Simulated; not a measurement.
**YbHf: a trial structure relaxed**

Where does this trial cell of YbHf go when cell and atoms are let free?

Program: an electronic-structure code. Level of theory: DFT PBE, scalar-relativistic, plane waves, PAW. These are calculated values, not measurements.

## (1) The structure to begin with

The structure is cubic, space group Pm-3m (No. 221). The conventional cell has a = 3.484 Å, b = 3.484 Å, c = 3.484 Å, α = 90.00°, β = 90.00°, γ = 90.00°. Yb (site symmetry m-3m) has 8 Hf at 3.02 Å as nearest neighbours. Around Hf (site symmetry m-3m) lie 8 Yb at 3.02 Å.

Structure file:

```cif
data_structure
_symmetry_space_group_name_H-M 'Pm-3m'
_symmetry_Int_Tables_number 221
_cell_length_a 3.4842
_cell_length_b 3.4842
_cell_length_c 3.4842
_cell_angle_alpha 90.000
_cell_angle_beta 90.000
_cell_angle_gamma 90.000
_cell_volume 42.30
loop_
_atom_site_label
_atom_site_type_symbol
_atom_site_symmetry_multiplicity
_atom_site_Wyckoff_symbol
_atom_site_fract_x
_atom_site_fract_y
_atom_site_fract_z
_atom_site_occupancy
Yb1 Yb 1 b 0.50000 0.50000 0.50000 1
Hf1 Hf 1 a 0.00000 0.00000 0.00000 1
```

Recipe of the guess: random cell by space group and Wyckoff sites (Pm-3m, No. 221). The dimensions are guesses.

## (2) Probe: one point on a coarse mesh

input.yaml reads:

```yaml
crystal:
  lattice:
    - [3.48420052, 0.0, 0.0]
    - [0.0, 3.48420052, 0.0]
    - [0.0, 0.0, 3.48420052]
  atoms:
    - { symbol: Yb, position: [0.5, 0.5, 0.5] }
    - { symbol: Hf, position: [0.0, 0.0, 0.0] }
basis:
  ecutwfc: 420
kpoints:
  mp_grid: { grid: [6, 6, 6] }
hamiltonian:
  xc: pbe
scf:
  occupations: { method: gaussian, width: 0.1 }
  lower_state_search: "off"
output:
  forces: true
  stress: true
  eigenvalues: true
```

On the command line:

```sh
$ dft run input.yaml --threads 1 --pin off --max-ram 2560MiB --backend cpu --events-out ev --progress --plain --runs-dir out
```

What it wrote, cut to the lines that bear on the results:

```text
Warning: RAYON_NUM_THREADS=1 ignored (pool sized by the plan → 1); use --threads N
[...]
Pseudopotentials: kind: paw
Pseudopotential: Yb, paw, valence charge 24, recommended cutoff 420 eV (normal), Yb.paw
Pseudopotential: Hf, paw, valence charge 26, recommended cutoff 420 eV (normal), Hf.paw
Functional definition: PBE
[...]
Crystal: 2 atoms, lattice volume = 42.297 Å³
Basis set: ecut = 420 eV, 799 PW (Γ), exchange–correlation on 48×48×48 points (8 copies of the dense FFT grid, shifted against one another)
Bands: 30, of which v1, the nominal top of the filled ones, is band 25 counted from 1 (24 counted from 0)
Symmetry: 48 space group operations
Space group: Pm-3m (ITA 221), of the structure as read, at distance tolerance 3.5e-5 Å
k-points: 20 of 216
[...]
SCF iter   1: F=—  HF=-29515.076316 eV  |F-HF|=—  |Δ(HF+E_count)|=         —  Δρ=1.34e-2  dr2=8.88e-2  ethr=1.77e-3  ⟨swp⟩=5.5  Hψ=2414  notcnv=0
[...]
SCF iter   8: F=-29515.065320 eV  HF=-29515.065320 eV  |F-HF|=3.94e-8  |Δ(HF+E_count)|=   8.85e-8  Δρ=8.38e-6  dr2=1.98e-8  ethr=2.00e-10  ⟨swp⟩=10.8  Hψ=3856  notcnv=0
[...]
SCF converged after 8 iterations
Free energy (F): -29515.065320 eV
[...]
E sigma→0 (E₀):  -29515.052814 eV
Entropy (-TS):   -0.025012 eV (-12.506 meV/atom)
Fermi energy:    20.067797 eV
[...]
--- Forces (eV/Å), atoms counted from 1 ---
  atom   1  Yb     0.00000000     0.00000000     0.00000000
  atom   2  Hf    -0.00000000     0.00000000     0.00000000
[...]
--- Stress (GPa, compression-positive) ---
       15.068287      -0.000000      -0.000000
       -0.000000      15.068287       0.000000
        0.000000       0.000000      15.068287
  P = ⅓ Tr σ = 15.0683 GPa (150.683 kbar)
--- Band table (eV; the first three rows and the last of 20) ---
[...]
```

It took 1.7 s on 1 thread of Arm Neoverse V2, shared host; peak memory 0.32 GiB.

The probe gives pressure 15.1 GPa, largest force 0.00 eV/Å, gap on this mesh none (metal). A cheap, loose relaxation comes first.

## (3) A loose first relaxation

input.yaml: that of step 2 with these lines changed.

```diff
@@ -21 +21,6 @@
   eigenvalues: true
+relax:
+  adjacent_minimum: "off"
+  f_tol: 0.04
+  max_steps: 70
+  cell: { stress_tol: 0.4 }
```

On the command line:

```sh
$ dft run input.yaml --threads 1 --pin off --max-ram 2560MiB --backend cpu --events-out ev --progress --plain --runs-dir out
```

What it wrote:

```text
Warning: RAYON_NUM_THREADS=1 ignored (pool sized by the plan → 1); use --threads N
Engine: dft, aarch64-unknown-linux-gnu
Pseudopotentials: kind: paw
Pseudopotential: Yb, paw, valence charge 24, recommended cutoff 420 eV (normal), Yb.paw
Pseudopotential: Hf, paw, valence charge 26, recommended cutoff 420 eV (normal), Hf.paw
Functional definition: PBE
  parameter kappa = 0.804
  parameter beta = 0.06672455060314922
  exchange = pbe_x(kappa = kappa, mu = beta*pi^2/3)
  correlation = pbe_c(beta = beta)
Crystal: 2 atoms, lattice volume = 42.297 Å³
Basis set: ecut = 420 eV, 799 PW (Γ), exchange–correlation on 48×48×48 points (8 copies of the dense FFT grid, shifted against one another)
Bands: 30, of which v1, the nominal top of the filled ones, is band 25 counted from 1 (24 counted from 0)
Symmetry: 48 space group operations
Space group: Pm-3m (ITA 221), of the structure as read, at distance tolerance 3.5e-5 Å
k-points: 20 of 216
Non-local potential: Yb, projectors of the file, l = 0: 3, l = 1: 2, l = 2: 2, l = 3: 3
Non-local potential: Hf, projectors of the file, l = 0: 3, l = 1: 2, l = 2: 2, l = 3: 3
PAW form: soft (Blöchl's): semilocal exchange-correlation on the pseudo side does not see the compensation charge
PAW one-centre angular grid: Yb, 590 points (default); XC on 64 Gauss nodes
PAW one-centre angular grid: Hf, 590 points (default); XC on 64 Gauss nodes
Initial density: superposition of atomic densities (neutral atoms: chi_scale 0, normalization atom), corrected by the library's trained network
Initial wavefunctions: pseudopotential atomic-orbital guess
Functional: x = pbe(κ = 0.804, μ = 0.2195149727645171), c = pbe(β = 0.06672455060314922)
SCF iter   1: F=—  HF=-29515.076316 eV  |F-HF|=—  |Δ(HF+E_count)|=         —  Δρ=1.34e-2  dr2=8.88e-2  ethr=1.77e-3  ⟨swp⟩=5.5  Hψ=2414  notcnv=0
preconditioner: auto → Kerker (q_TF=auto, 2.805 Å⁻¹)  [metal: Δε(μ)=0.047 eV  Ē_g=13.499 eV  σ=0.100 eV  W_gap=0.25  n_scr=18 (ndim 8)  ℏωp=38.7 eV  f_vac=0.000  D(μ)=5.23/eV (n_scr^D=80)]
SCF iter   2: F=—  HF=-29515.068357 eV  |F-HF|=—  |Δ(HF+E_count)|=   7.96e-3  Δρ=6.84e-3  dr2=2.70e-2  ethr=1.78e-4  ⟨swp⟩=1.9  Hψ=1091  notcnv=0
SCF iter   3: F=—  HF=-29515.065635 eV  |F-HF|=—  |Δ(HF+E_count)|=   2.72e-3  Δρ=2.86e-3  dr2=5.14e-3  ethr=5.40e-5  ⟨swp⟩=1.8  Hψ=712  notcnv=0  defer=1
SCF iter   4: F=—  HF=-29515.065264 eV  |F-HF|=—  |Δ(HF+E_count)|=   3.70e-4  Δρ=3.18e-4  dr2=4.61e-5  ethr=1.03e-5  ⟨swp⟩=2.0  Hψ=841  notcnv=0  defer=1
SCF iter   5: F=—  HF=-29515.065300 eV  |F-HF|=—  |Δ(HF+E_count)|=   3.57e-5  Δρ=1.79e-4  dr2=2.22e-5  ethr=9.23e-8  ⟨swp⟩=3.1  Hψ=1251  notcnv=0  defer=1
SCF iter   6: F=—  HF=-29515.065330 eV  |F-HF|=—  |Δ(HF+E_count)|=   2.95e-5  Δρ=1.40e-4  dr2=4.96e-6  ethr=4.43e-8  ⟨swp⟩=3.1  Hψ=1211  notcnv=0  defer=1
SCF iter   7: F=—  HF=-29515.065320 eV  |F-HF|=—  |Δ(HF+E_count)|=   9.46e-6  Δρ=2.90e-5  dr2=4.07e-7  ethr=9.93e-9  ⟨swp⟩=3.2  Hψ=1276  notcnv=0  defer=1
SCF iter   8: F=-29515.065320 eV  HF=-29515.065320 eV  |F-HF|=3.92e-8  |Δ(HF+E_count)|=   8.80e-8  Δρ=8.38e-6  dr2=1.98e-8  ethr=2.00e-10  ⟨swp⟩=10.8  Hψ=3842  notcnv=0
SCF 1 converged in 8 iterations: F = -29515.065320 eV  dr2 = 1.98e-8
relax step   1: F+E_penalty+E_count = -29515.06531998 eV  Δ(F+E_penalty+E_count) = +0.000e0 eV  max|allowed force component| = 3.313e-29 eV/Å  Δτ_max = 0.0000 Å  P = +15.068 GPa  Ω = 42.297 Å³  (8 SCF iters, dr2 threshold 1.00e-7 eV, accepted)
Crystal: 2 atoms, lattice volume = 48.789 Å³
Basis set: ecut = 420 eV, 949 PW (Γ), exchange–correlation on 48×48×48 points (8 copies of the dense FFT grid, shifted against one another)
Initial density: handed on by an earlier stage of this run
Initial wavefunctions: those handed on with the density
iter 1 solved again at ethr=2.96e-3 eV; its pass at ethr=3.10e-3 eV (dr2=1.48e0 eV) is discarded
SCF iter   1: F=—  HF=-29515.613608 eV  |F-HF|=—  |Δ(HF+E_count)|=         —  Δρ=5.73e-2  dr2=1.43e0  ethr=2.96e-3  ⟨swp⟩=1.7  Hψ=4154  notcnv=0
preconditioner: auto → Kerker (q_TF=auto, 2.739 Å⁻¹)  [metal: Δε(μ)=0.027 eV  Ē_g=13.619 eV  σ=0.100 eV  W_gap=0.15  n_scr=18 (ndim 8)  ℏωp=36.1 eV  f_vac=0.000  D(μ)=5.99/eV (n_scr^D=80)]
SCF iter   2: F=—  HF=-29515.446176 eV  |F-HF|=—  |Δ(HF+E_count)|=   1.67e-1  Δρ=8.42e-3  dr2=2.38e-2  ethr=2.87e-3  ⟨swp⟩=2.9  Hψ=1155  notcnv=0
SCF iter   3: F=—  HF=-29515.430559 eV  |F-HF|=—  |Δ(HF+E_count)|=   1.56e-2  Δρ=1.02e-2  dr2=5.73e-2  ethr=4.77e-5  ⟨swp⟩=2.1  Hψ=1283  notcnv=0
SCF iter   4: F=—  HF=-29515.423485 eV  |F-HF|=—  |Δ(HF+E_count)|=   7.07e-3  Δρ=5.68e-3  dr2=1.31e-2  ethr=4.77e-5  ⟨swp⟩=2.6  Hψ=1119  notcnv=0
SCF iter   5: F=—  HF=-29515.424043 eV  |F-HF|=—  |Δ(HF+E_count)|=   5.58e-4  Δρ=2.60e-3  dr2=2.76e-3  ethr=2.62e-5  ⟨swp⟩=2.0  Hψ=958  notcnv=0
SCF iter   6: F=—  HF=-29515.423792 eV  |F-HF|=—  |Δ(HF+E_count)|=   2.51e-4  Δρ=8.50e-4  dr2=4.14e-4  ethr=5.51e-6  ⟨swp⟩=2.0  Hψ=887  notcnv=0
SCF iter   7: F=—  HF=-29515.423681 eV  |F-HF|=—  |Δ(HF+E_count)|=   1.11e-4  Δρ=8.44e-4  dr2=3.93e-4  ethr=8.29e-7  ⟨swp⟩=2.0  Hψ=1027  notcnv=0
SCF iter   8: F=—  HF=-29515.423630 eV  |F-HF|=—  |Δ(HF+E_count)|=   5.15e-5  Δρ=4.65e-4  dr2=1.23e-4  ethr=7.86e-7  ⟨swp⟩=2.0  Hψ=778  notcnv=0
SCF iter   9: F=—  HF=-29515.423523 eV  |F-HF|=—  |Δ(HF+E_count)|=   1.07e-4  Δρ=2.03e-4  dr2=2.30e-5  ethr=2.46e-7  ⟨swp⟩=1.6  Hψ=711  notcnv=0
SCF iter  10: F=—  HF=-29515.423522 eV  |F-HF|=—  |Δ(HF+E_count)|=   6.25e-7  Δρ=2.07e-5  dr2=2.46e-7  ethr=4.00e-10  ⟨swp⟩=9.2  Hψ=4232  notcnv=0
SCF iter  11: F=-29515.423522 eV  HF=-29515.423522 eV  |F-HF|=2.37e-8  |Δ(HF+E_count)|=   3.25e-8  Δρ=6.41e-6  dr2=1.57e-8  ethr=4.00e-10  ⟨swp⟩=4.9  Hψ=2468  notcnv=0
SCF 2 converged in 11 iterations: F = -29515.423522 eV  dr2 = 1.57e-8
relax step   2: F+E_penalty+E_count = -29515.42352201 eV  Δ(F+E_penalty+E_count) = -3.582e-1 eV  max|allowed force component| = 4.865e-30 eV/Å  Δτ_max = 0.0000 Å  P = +3.790 GPa  Ω = 48.789 Å³  energy of the carried Pulay correction = -1.111e-3 eV  (11 SCF iters, dr2 threshold 2.00e-7 eV, accepted)
Crystal: 2 atoms, lattice volume = 51.437 Å³
Basis set: ecut = 420 eV, 1021 PW (Γ), exchange–correlation on 48×48×48 points (8 copies of the dense FFT grid, shifted against one another)
iter 1 solved again at ethr=6.06e-4 eV; its pass at ethr=3.10e-3 eV (dr2=3.03e-1 eV) is discarded
SCF iter   1: F=—  HF=-29515.481756 eV  |F-HF|=—  |Δ(HF+E_count)|=         —  Δρ=2.45e-2  dr2=2.80e-1  ethr=6.06e-4  ⟨swp⟩=2.0  Hψ=3893  notcnv=0
preconditioner: auto → Kerker (q_TF=auto, 2.715 Å⁻¹)  [metal: Δε(μ)=0.025 eV  Ē_g=13.377 eV  σ=0.100 eV  W_gap=0.14  n_scr=18 (ndim 8)  ℏωp=35.1 eV  f_vac=0.000  D(μ)=6.27/eV (n_scr^D=80)]
SCF iter   2: F=—  HF=-29515.460777 eV  |F-HF|=—  |Δ(HF+E_count)|=   2.10e-2  Δρ=8.77e-3  dr2=3.79e-2  ethr=5.60e-4  ⟨swp⟩=1.6  Hψ=654  notcnv=0
SCF iter   3: F=—  HF=-29515.459561 eV  |F-HF|=—  |Δ(HF+E_count)|=   1.22e-3  Δρ=1.39e-3  dr2=4.68e-4  ethr=7.59e-5  ⟨swp⟩=1.9  Hψ=837  notcnv=0
SCF iter   4: F=—  HF=-29515.459599 eV  |F-HF|=—  |Δ(HF+E_count)|=   3.84e-5  Δρ=8.84e-4  dr2=6.52e-4  ethr=9.36e-7  ⟨swp⟩=3.0  Hψ=1341  notcnv=0  defer=1
SCF iter   5: F=—  HF=-29515.459623 eV  |F-HF|=—  |Δ(HF+E_count)|=   2.39e-5  Δρ=8.36e-4  dr2=2.38e-4  ethr=9.36e-7  ⟨swp⟩=2.1  Hψ=1054  notcnv=0  defer=1
SCF iter   6: F=—  HF=-29515.459632 eV  |F-HF|=—  |Δ(HF+E_count)|=   8.91e-6  Δρ=6.89e-4  dr2=1.71e-4  ethr=4.75e-7  ⟨swp⟩=2.0  Hψ=818  notcnv=0  defer=1
SCF iter   7: F=—  HF=-29515.459555 eV  |F-HF|=—  |Δ(HF+E_count)|=   7.66e-5  Δρ=3.51e-4  dr2=4.68e-5  ethr=3.41e-7  ⟨swp⟩=2.0  Hψ=704  notcnv=0  defer=1
SCF iter   8: F=—  HF=-29515.459553 eV  |F-HF|=—  |Δ(HF+E_count)|=   1.94e-6  Δρ=2.31e-5  dr2=1.59e-7  ethr=4.00e-10  ⟨swp⟩=9.6  Hψ=4502  notcnv=0
SCF iter   9: F=-29515.459553 eV  HF=-29515.459553 eV  |F-HF|=5.41e-8  |Δ(HF+E_count)|=   2.29e-7  Δρ=7.72e-6  dr2=2.29e-8  ethr=3.18e-10  ⟨swp⟩=6.0  Hψ=2825  notcnv=0
SCF 3 converged in 9 iterations: F = -29515.459553 eV  dr2 = 2.29e-8
relax step   3: F+E_penalty+E_count = -29515.45955309 eV  Δ(F+E_penalty+E_count) = -3.603e-2 eV  max|allowed force component| = 1.788e-29 eV/Å  Δτ_max = 0.0000 Å  P = +0.718 GPa  Ω = 51.437 Å³  energy of the carried Pulay correction = -1.520e-3 eV  (9 SCF iters, dr2 threshold 2.00e-7 eV, accepted)
Crystal: 2 atoms, lattice volume = 52.098 Å³
iter 1 solved again at ethr=4.04e-5 eV; its pass at ethr=3.10e-3 eV (dr2=2.02e-2 eV) is discarded
SCF iter   1: F=—  HF=-29515.462295 eV  |F-HF|=—  |Δ(HF+E_count)|=         —  Δρ=6.26e-3  dr2=1.88e-2  ethr=4.04e-5  ⟨swp⟩=2.1  Hψ=3052  notcnv=0
preconditioner: auto → Kerker (q_TF=auto, 2.710 Å⁻¹)  [metal: Δε(μ)=0.041 eV  Ē_g=13.292 eV  σ=0.100 eV  W_gap=0.22  n_scr=18 (ndim 8)  ℏωp=34.9 eV  f_vac=0.000  D(μ)=6.12/eV (n_scr^D=80)]
SCF iter   2: F=—  HF=-29515.461236 eV  |F-HF|=—  |Δ(HF+E_count)|=   1.06e-3  Δρ=2.84e-3  dr2=4.01e-3  ethr=3.75e-5  ⟨swp⟩=1.0  Hψ=600  notcnv=0
SCF iter   3: F=—  HF=-29515.461060 eV  |F-HF|=—  |Δ(HF+E_count)|=   1.77e-4  Δρ=1.80e-4  dr2=2.49e-5  ethr=8.02e-6  ⟨swp⟩=2.0  Hψ=739  notcnv=0
SCF iter   4: F=—  HF=-29515.460998 eV  |F-HF|=—  |Δ(HF+E_count)|=   6.20e-5  Δρ=1.09e-4  dr2=4.56e-6  ethr=4.99e-8  ⟨swp⟩=3.0  Hψ=1615  notcnv=0
SCF iter   5: F=—  HF=-29515.461000 eV  |F-HF|=—  |Δ(HF+E_count)|=   2.25e-6  Δρ=5.29e-5  dr2=9.31e-7  ethr=9.11e-9  ⟨swp⟩=2.0  Hψ=853  notcnv=0
SCF iter   6: F=-29515.461000 eV  HF=-29515.461000 eV  |F-HF|=5.91e-8  |Δ(HF+E_count)|=   2.90e-7  Δρ=6.95e-6  dr2=3.57e-8  ethr=4.00e-10  ⟨swp⟩=8.2  Hψ=3516  notcnv=0
SCF 4 converged in 6 iterations: F = -29515.461000 eV  dr2 = 3.57e-8
relax step   4: F+E_penalty+E_count = -29515.46100002 eV  Δ(F+E_penalty+E_count) = -1.447e-3 eV  max|allowed force component| = 4.207e-30 eV/Å  Δτ_max = 0.0000 Å  P = +0.036 GPa  Ω = 52.098 Å³  energy of the carried Pulay correction = -1.619e-3 eV  (6 SCF iters, dr2 threshold 2.00e-7 eV, accepted)
Basis set: ecut = 420 eV, 1021 PW (Γ), exchange–correlation on 50×50×50 points (8 copies of the dense FFT grid, shifted against one another)
Initial wavefunctions: pseudopotential atomic-orbital guess (no wavefunctions were taken with the density)
iter 1 solved again at ethr=2.16e-8 eV; its pass at ethr=3.10e-3 eV (dr2=1.08e-5 eV) is discarded
SCF iter   1: F=—  HF=-29515.462934 eV  |F-HF|=—  |Δ(HF+E_count)|=         —  Δρ=2.89e-4  dr2=6.24e-6  ethr=2.16e-8  ⟨swp⟩=5.5  Hψ=4877  notcnv=0
preconditioner: auto → Kerker (q_TF=auto, 2.710 Å⁻¹)  [metal: Δε(μ)=0.046 eV  Ē_g=13.274 eV  σ=0.100 eV  W_gap=0.25  n_scr=18 (ndim 8)  ℏωp=34.9 eV  f_vac=0.000  D(μ)=6.07/eV (n_scr^D=80)]
SCF iter   2: F=—  HF=-29515.462991 eV  |F-HF|=—  |Δ(HF+E_count)|=   5.69e-5  Δρ=1.63e-4  dr2=3.15e-6  ethr=1.25e-8  ⟨swp⟩=3.1  Hψ=1251  notcnv=0
SCF iter   3: F=—  HF=-29515.462989 eV  |F-HF|=—  |Δ(HF+E_count)|=   2.13e-6  Δρ=6.47e-5  dr2=7.70e-7  ethr=6.29e-9  ⟨swp⟩=2.2  Hψ=998  notcnv=0
SCF iter   4: F=—  HF=-29515.462989 eV  |F-HF|=—  |Δ(HF+E_count)|=   1.89e-7  Δρ=1.67e-5  dr2=2.05e-7  ethr=1.54e-9  ⟨swp⟩=2.2  Hψ=1080  notcnv=0
SCF iter   5: F=—  HF=-29515.462989 eV  |F-HF|=—  |Δ(HF+E_count)|=   1.18e-8  Δρ=2.79e-6  dr2=4.02e-9  ethr=4.11e-10  ⟨swp⟩=2.4  Hψ=1116  notcnv=0
SCF iter   6: F=—  HF=-29515.462989 eV  |F-HF|=—  |Δ(HF+E_count)|=   1.15e-9  Δρ=9.99e-7  dr2=7.11e-10  ethr=2.56e-12  ⟨swp⟩=8.6  Hψ=3462  notcnv=0
SCF iter   7: F=-29515.462989 eV  HF=-29515.462989 eV  |F-HF|=4.73e-11  |Δ(HF+E_count)|=  1.93e-10  Δρ=2.28e-7  dr2=2.05e-11  ethr=1.42e-12  ⟨swp⟩=5.5  Hψ=2639  notcnv=0
SCF 5 converged in 7 iterations: F = -29515.462989 eV  dr2 = 2.05e-11
relax step   5: F+E_penalty+E_count = -29515.46298888 eV  Δ(F+E_penalty+E_count) = -1.989e-3 eV  max|allowed force component| = 8.283e-30 eV/Å  Δτ_max = 0.0000 Å  P = +0.088 GPa  Ω = 52.098 Å³  stress off target by 8.77e-2 GPa  SCF on the basis re-selected at this cell (its energy is not comparable with the rows above)  (7 SCF iters)
basis re-selected at this cell: Δ(F+E_penalty+E_count) = -1.989e-3 eV, ΔP = +0.051 GPa vs the last step (what re-selecting the basis moved, of the pressure what is left beyond the Pulay correction that the steps carried, after the strain that the cell walked since its last selection, with what the two solves' SCF thresholds leave and, on support functions, any second-order correction that the steps lacked; it is no measure of the basis error at this ecutwfc). The dense FFT grid was sized anew with the basis: this SCF ran on 25×25×25 points, the steps before it on 24×24×24, so part of this shift can come from that change (see relax.cell in the input reference). This SCF's stress stands 8.77e-2 GPa from its target on what of the cell is left free (relax.cell.stress_tol is 4.00e-1 GPa) and its largest allowed force component is 8.28e-30 eV/Å (relax.f_tol is 4.00e-2 eV/Å): within both
SCF converged after 7 iterations
Free energy (F): -29515.462989 eV
Harris-Foulkes:  -29515.462989 eV  (|F-HF|=4.73e-11)
Internal energy: -29515.432644 eV  (E = F + TS)
E sigma→0 (E₀):  -29515.447817 eV
Entropy (-TS):   -0.030345 eV (-15.172 meV/atom)
Fermi energy:    15.980883 eV
--- Per-component energies (eV) ---
  E_band       = 48.800629
  E_kinetic    = 786.021402
  E_local      = -11042.971292  (includes V_loc(G=0)·N_el)
  E_nonlocal   = -710.873227
  E_hartree    = 4968.152719
  E_xc         = -466.126401
  E_vxc        = -473.085481  (∫ρ·V_xc dr)
  E_paw        = -14272.437071  (= ΣΔE_a)
  E_vpaw       = 1553.403711  (= ΣTr[D̂ρ^β])
  E_aug_tail   = 0.000001  (compensation charges beyond the density's cutoff)
  E_ewald      = -8777.198776
  E_smearing   = -0.030345  (= −TS)
  E_closure    = 0.000000  (closes the sum)
  Σ components = -29515.462989   (vs F -29515.462989, Δ=0.00e0)
--- Forces (eV/Å), atoms counted from 1 ---
  atom   1  Yb    -0.00000000    -0.00000000    -0.00000000
  atom   2  Hf     0.00000000     0.00000000     0.00000000
  max |Σ_I F_I| component: 1.29e-29 eV/Å
--- Stress (GPa, compression-positive) ---
        0.087721      -0.000000       0.000000
       -0.000000       0.087721       0.000000
        0.000000       0.000000       0.087721
  P = ⅓ Tr σ = 0.0877 GPa (0.877 kbar)
--- Band table (eV; the first three rows and the last of 20) ---
  k-point 0: bands = ["-46.4032", "-35.4346", "-15.0091", "-15.0091", "-15.0091", "-7.6378", "-7.6378", "-7.6378", "3.6026", "3.6117", "3.6117", "3.6117", "3.6277", "3.6277", "3.6277", "9.6502", "14.0573", "14.0573", "15.2812", "15.2812", "15.2812", "15.2898", "15.3146", "15.3146", "15.3146", "17.7445", "17.7445", "17.7445", "20.6921", "20.6921"]
  k-point 1: bands = ["-46.4027", "-35.4334", "-15.0276", "-15.0065", "-15.0065", "-7.6887", "-7.6374", "-7.6374", "3.6020", "3.6107", "3.6126", "3.6126", "3.6247", "3.6280", "3.6280", "10.1032", "14.2541", "14.2817", "15.2689", "15.2745", "15.2745", "15.2965", "15.3146", "15.3146", "15.3266", "17.6375", "17.6375", "17.9482", "19.9068", "20.6818"]
  k-point 2: bands = ["-46.4018", "-35.4311", "-15.0643", "-15.0012", "-15.0012", "-7.7885", "-7.6364", "-7.6364", "3.6008", "3.6089", "3.6142", "3.6142", "3.6190", "3.6289", "3.6289", "11.3387", "14.2853", "14.6685", "15.2316", "15.2404", "15.2404", "15.2633", "15.3342", "15.3342", "15.5980", "17.4893", "17.4893", "18.3782", "18.4495", "19.5480"]
  k-point 19: bands = ["-46.3975", "-35.4197", "-15.0689", "-15.0689", "-15.0689", "-7.7941", "-7.7941", "-7.7941", "3.5973", "3.6187", "3.6187", "3.6187", "3.6214", "3.6214", "3.6214", "15.1719", "15.2616", "15.2616", "15.2616", "15.3316", "15.3316", "15.3316", "15.5560", "15.5560", "15.5560", "15.9723", "15.9723", "15.9723", "19.9471", "19.9471"]
--- Relaxed structure (4 steps of the walk, 4 accepted, 1 SCFs on fresh bases) ---
  F+E_penalty+E_count = -29515.46298888 eV   max|allowed force component| = 8.283e-30 eV/Å   (the final SCF, on the basis selected at the relaxed cell)
  cell:  # Å, volume = 52.0982 Å³
    - [3.7348593781430393, -2.824697251767946e-33, 1.2839532962581572e-34]
    - [8.9876730738071e-34, 3.7348593781430393, -3.209883240645393e-34]
    - [6.419766481290786e-34, -3.209883240645393e-34, 3.7348593781430393]
  atoms:
    - { symbol: Yb, position: [0.5, 0.5, 0.5] }
    - { symbol: Hf, position: [3.869326559514642e-34, -3.3165656224407474e-34, -3.685072913823029e-35] }
```

It took 10 s on 1 thread of Arm Neoverse V2, shared host; peak memory 0.34 GiB.

The steps of the relaxation:

| step | energy from step 1 (eV/cell) | largest force component (eV/Å) | pressure (GPa) | volume (Å³) |
| --- | --- | --- | --- | --- |
| 1 | 0.0000 | 0.0000 | 15.07 | 42.30 |
| 2 | -0.3582 | 0.0000 | 3.79 | 48.79 |
| 3 | -0.3942 | 0.0000 | 0.72 | 51.44 |
| 4 | -0.3957 | 0.0000 | 0.04 | 52.10 |
| 5 | -0.3977 | 0.0000 | 0.09 | 52.10 |

Step 1 is the start. Step 5 repeats the geometry before it on a plane-wave basis chosen anew for that cell, so its energy need not be comparable with the rows above.

|  | before | after | change |
| --- | --- | --- | --- |
| a (Å) | 3.484 | 3.735 | +7.2 % |
| b (Å) | 3.484 | 3.735 | +7.2 % |
| c (Å) | 3.484 | 3.735 | +7.2 % |
| volume (Å³/atom) | 21.15 | 26.05 | +23.2 % |
| shortest distance (Å) | 3.017 | 3.234 | +7.2 % |
| space group (0.01 Å) | Pm-3m | Pm-3m | same |

The run keeps the 48 symmetry operations of the start, so it could not have lowered the symmetry.

(Continued in part 2 of 2.)
